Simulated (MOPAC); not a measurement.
# TiHOF3 (Ti(OH)F3) at PM7-HH (COSMO benzene)

Aim: the energy difference between two shapes of TiHOF3 (Ti(OH)F3) at PM7-HH (COSMO benzene), from 2 runs. 

The results are computed with MOPAC 23.2.5.

4 further runs of the same task are left out: 2 that didn't finish, 2 set aside as unsound or not needed.

### Step 1. The structure to begin with

TiHOF3: 6 atoms, total charge 0, spin state singlet. As SMILES, `[OH][Ti]([F])([F])[F]`. The shape comes from GFN2-xTB, which is rough for such elements, and wasn't checked as a minimum.

Bond lengths: Ti1–O2 1.673 Å, Ti1–F4 1.707 Å, Ti1–F5 1.707 Å, Ti1–F6 1.707 Å, O2–H3 0.959 Å. Angles: O2–Ti1–F4 111.2°, O2–Ti1–F5 111.2°, O2–Ti1–F6 111.3°, F4–Ti1–F5 107.7°, F4–Ti1–F6 107.7°, F5–Ti1–F6 107.7°, Ti1–O2–H3 179.5°.

### Step 2. Energy and one-electron properties at PM7-HH (COSMO benzene)

mol.xyz

```xyz
6
F3HOTi properties
Ti    -0.028450    -0.056590    -0.403620
O      0.085060     0.169110     1.250360
H      0.153890     0.305610     2.197460
F      1.517410    -0.140180    -1.122750
F     -0.875700     1.226590    -1.145060
F     -0.852210    -1.504540    -0.776390
```

f3hoti.mop

```
PM7-HH ITRY=80 EPS=2.27 PL VECTORS DAMP=0.2 SINGLET PULAY 1SCF PI THREADS=1 AUX(PRECISION=6)
F3HOTi properties

Ti -0.02845 1 -0.05659 1 -0.40362 1
O   0.08506 1  0.16911 1  1.25036 1
H   0.15389 1  0.30561 1  2.19746 1
F   1.51741 1 -0.14018 1 -1.12275 1
F  -0.87570 1  1.22659 1 -1.14506 1
F  -0.85221 1 -1.50454 1 -0.77639 1
```

Run with:

```bash
obabel mol.xyz -omop -xk "PM7-HH ITRY=80 EPS=2.27 PL VECTORS DAMP=0.2 SINGLET PULAY 1SCF PI THREADS=1 AUX(PRECISION=6)" -O f3hoti.mop
mopac f3hoti.mop
```

f3hoti.out:

```text
MOPAC v23.2.5
PM7-HH CALCULATION RESULTS
[...]
           Empirical Formula: H O Ti F3  =     6 atoms
      MOLECULAR POINT GROUP   :   C3v
[...]
     SCF FIELD WAS ACHIEVED
[...]
          FINAL HEAT OF FORMATION =       -342.80565 KCAL/MOL =   -1434.29883 KJ/MOL
          VAN DER WAALS AREA      =        106.17 SQUARE ANGSTROMS
          DIELECTRIC ENERGY       =         -0.16058 EV
          COSMO AREA              =        106.17 SQUARE ANGSTROMS
          COSMO VOLUME            =         95.34 CUBIC ANGSTROMS
          IONIZATION POTENTIAL    =         13.381770 EV
          HOMO LUMO ENERGIES (EV) =        -13.382 -0.158
          NO. OF FILLED LEVELS    =         16
          MOLECULAR WEIGHT        =        121.9025         POINT GROUP:  C3v
[...]
                             CARTESIAN COORDINATES
   1   Ti       -0.028450000    -0.056590000    -0.403620000
   2    O        0.085060000     0.169110000     1.250360000
   3    H        0.153890000     0.305610000     2.197460000
   4    F        1.517410000    -0.140180000    -1.122750000
   5    F       -0.875700000     1.226590000    -1.145060000
   6    F       -0.852210000    -1.504540000    -0.776390000
           Empirical Formula: H O Ti F3  =     6 atoms
      MOLECULAR POINT GROUP   :   C3v
[...]
              NET ATOMIC CHARGES AND DIPOLE CONTRIBUTIONS
  ATOM NO.   TYPE          CHARGE      No. of ELECS.   s-Pop       p-Pop       d-Pop
    1         Ti           1.169624        2.8304     0.34827     0.42566     2.05645
    2          O          -0.491166        6.4912     1.60543     4.88574
    3          H           0.396352        0.6036     0.60365
    4          F          -0.358333        7.3583     1.89891     5.45942
    5          F          -0.358455        7.3585     1.89893     5.45953
    6          F          -0.358021        7.3580     1.89894     5.45909
 DIPOLE           X         Y         Z       TOTAL
 POINT-CHG.     0.294     0.582     4.205     4.255
 HYBRID        -0.018    -0.036    -0.252     0.256
 SUM            0.276     0.546     3.953     4.000
[...]
 * JOB ENDED NORMALLY *
[...]
```

Run time: 0.06 s. Hardware: 1 thread of AMD EPYC 9R14 (Zen 4), shared host.

Atomic charges (e):

```
atom  program's own
 Ti1         +1.170
  O2         -0.491
  H3         +0.396
  F4         -0.358
  F5         -0.358
  F6         -0.358
```

### Step 3. The distorted shape

mol.xyz

```xyz
6
F3HOTi properties
Ti    -0.081761     0.069021    -0.576285
O     -0.027271     0.275743     1.416172
H      0.206570     0.252817     2.364634
F      1.439888    -0.181283    -1.123961
F     -0.749000     1.243179    -1.214248
F     -0.910294    -1.454241    -0.676117
```

f3hoti.mop

```
PI ITRY=80 PULAY EPS=2.27 1SCF DAMP=0.2 PL SINGLET VECTORS PM7-HH AUX(PRECISION=9) THREADS=1
F3HOTi properties

Ti   0.000000  1    0.000000  1    0.000000  1     0   0   0
O    2.003893  1    0.000000  1    0.000000  1     1   0   0
H    0.977132  1  165.744270  1    0.000000  1     2   1   0
F    1.636465  1  108.859875  1  337.035884  1     1   2   3
F    1.493604  1  110.839003  1  212.004129  1     1   2   3
F    1.736882  1   99.241338  1   88.520466  1     1   2   3
```

Run with:

```bash
obabel mol.xyz -omopin -xk "PI ITRY=80 PULAY EPS=2.27 1SCF DAMP=0.2 PL SINGLET VECTORS PM7-HH AUX(PRECISION=9) THREADS=1" -O f3hoti.mop
mopac f3hoti.mop
```

f3hoti.out:

```text
MOPAC v23.2.5
PM7-HH CALCULATION RESULTS
[...]
           Empirical Formula: H O Ti F3  =     6 atoms
      MOLECULAR POINT GROUP   :   C1
[...]
     SCF FIELD WAS ACHIEVED
[...]
          FINAL HEAT OF FORMATION =       -306.99780 KCAL/MOL =   -1284.47878 KJ/MOL
          VAN DER WAALS AREA      =        107.44 SQUARE ANGSTROMS
          DIELECTRIC ENERGY       =         -0.09877 EV
          COSMO AREA              =        107.44 SQUARE ANGSTROMS
          COSMO VOLUME            =         96.48 CUBIC ANGSTROMS
          IONIZATION POTENTIAL    =         12.101269 EV
          HOMO LUMO ENERGIES (EV) =        -12.101 -0.598
          NO. OF FILLED LEVELS    =         16
          MOLECULAR WEIGHT        =        121.9025         POINT GROUP:  C1
[...]
                             CARTESIAN COORDINATES
   1   Ti        0.000000000     0.000000000     0.000000000
   2    O        2.003893000     0.000000000     0.000000000
   3    H        2.950935478     0.240618972     0.000000000
   4    F       -0.528995138     1.425878408     0.604195833
   5    F       -0.531339533    -1.183735326     0.739798545
   6    F       -0.278931698     0.044263995    -1.713766871
           Empirical Formula: H O Ti F3  =     6 atoms
      MOLECULAR POINT GROUP   :   C1
[...]
              NET ATOMIC CHARGES AND DIPOLE CONTRIBUTIONS
  ATOM NO.   TYPE          CHARGE      No. of ELECS.   s-Pop       p-Pop       d-Pop
    1         Ti           1.220620        2.7794     0.32637     0.42193     2.03108
    2          O          -0.697740        6.6977     1.67570     5.02204
    3          H           0.398012        0.6020     0.60199
    4          F          -0.316694        7.3167     1.88560     5.43109
    5          F          -0.252221        7.2522     1.85851     5.39371
    6          F          -0.351977        7.3520     1.90425     5.44773
 DIPOLE           X         Y         Z       TOTAL
 POINT-CHG.     0.846    -0.350     1.082     1.417
 HYBRID         0.106    -0.074     0.074     0.149
 SUM            0.951    -0.423     1.156     1.556
[...]
 * JOB ENDED NORMALLY *
[...]
```

Run time: 0.06 s. Hardware: 1 thread of AMD EPYC 9R14 (Zen 4), shared host.

Atomic charges (e):

```
atom  program's own
 Ti1         +1.221
  O2         -0.698
  H3         +0.398
  F4         -0.317
  F5         -0.252
  F6         -0.352
```

### Step 4. What came out

At PM7-HH (COSMO benzene):

| quantity | value |
| --- | --- |
| first shape: dipole moment | 4.00 D |
| first shape: HOMO energy | -13.38 eV |
| first shape: LUMO energy | -0.16 eV |
| first shape: HOMO–LUMO gap | 13.22 eV |
| first shape: heat of formation | -342.8 kcal/mol |
| distorted shape: dipole moment | 1.56 D |
| distorted shape: HOMO energy | -12.10 eV |
| distorted shape: LUMO energy | -0.60 eV |
| distorted shape: HOMO–LUMO gap | 11.50 eV |
| distorted shape: heat of formation | -307.0 kcal/mol |
| energy change with the atoms displaced | 1.553 eV |

**Reading.** With the atoms displaced the energy rises by 1.55 eV (150 kJ/mol). The first shape isn't relaxed at this level, so the change isn't measured from a minimum.
